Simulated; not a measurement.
# WS2: the cost of one run

Computed with an electronic-structure code (DFT PBE+D3(BJ), scalar-relativistic, plane waves, PAW, unless a step's input says otherwise).

## 1. The structure to begin with

Symmetry: P-3m1, No. 164, trigonal system. Conventional cell: a = 3.616 Å, b = 3.616 Å, c = 23.067 Å, α = 90.00°, β = 90.00°, γ = 120.00°. W (site symmetry -3m) has 6 S at 2.59 Å as nearest neighbours. Around S (site symmetry 3m) lie 3 W at 2.59 Å.

Structure file:

```
CELL_PARAMETERS angstrom
3.61588 0.00000 0.00000
-1.80794 3.13144 0.00000
0.00000 0.00000 23.06684
ATOMIC_POSITIONS crystal
W 0.00000 0.00000 0.50000
S 0.33333 0.66667 0.56648
S 0.66667 0.33333 0.43352
```

Free-standing sheet.

## 2. Relaxing the sheet and its cell in the plane

input.yaml

```yaml
crystal:
  lattice:
    - [3.61587552, 0.0, 0.0]
    - [-1.80793776, 3.13144006, 0.0]
    - [0.0, 0.0, 23.0668446977]
  atoms:
    - { symbol: W, position: [0.0, 0.0, 0.5] }
    - { symbol: S, position: [0.33333333, 0.66666667, 0.5664773344] }
    - { symbol: S, position: [0.66666667, 0.33333333, 0.4335226656] }
basis:
  ecutwfc: 420.0
  fft_grid_basis: typed
kpoints:
  mp_grid: { grid: [12, 12, 1] }
hamiltonian:
  xc: pbe
  dispersion: d3bj
  pseudopotentials: { kind: paw }
scf:
  occupations: { method: gaussian, width: 0.05 }
output:
  forces: true
  eigenvalues: true
  stress: true
efield:
  axis: 3
  dipole_correction: true
  ramp_width: 0.04
relax:
  adjacent_minimum: "off"
  f_tol: 0.02
  max_steps: 60
  cell: { fix: [c, alpha, beta], stress_tol: 0.05 }
```

Started as:

```
$ dft run input.yaml --threads 4 --pin off --max-ram 8847MiB --backend cpu --events-out ev --progress --plain --runs-dir out
```

What time and memory should one allow on 4 threads of AMD EPYC 9R45 (Zen 5), shared host?

About 6.8 s, with a peak of 0.61 GiB.
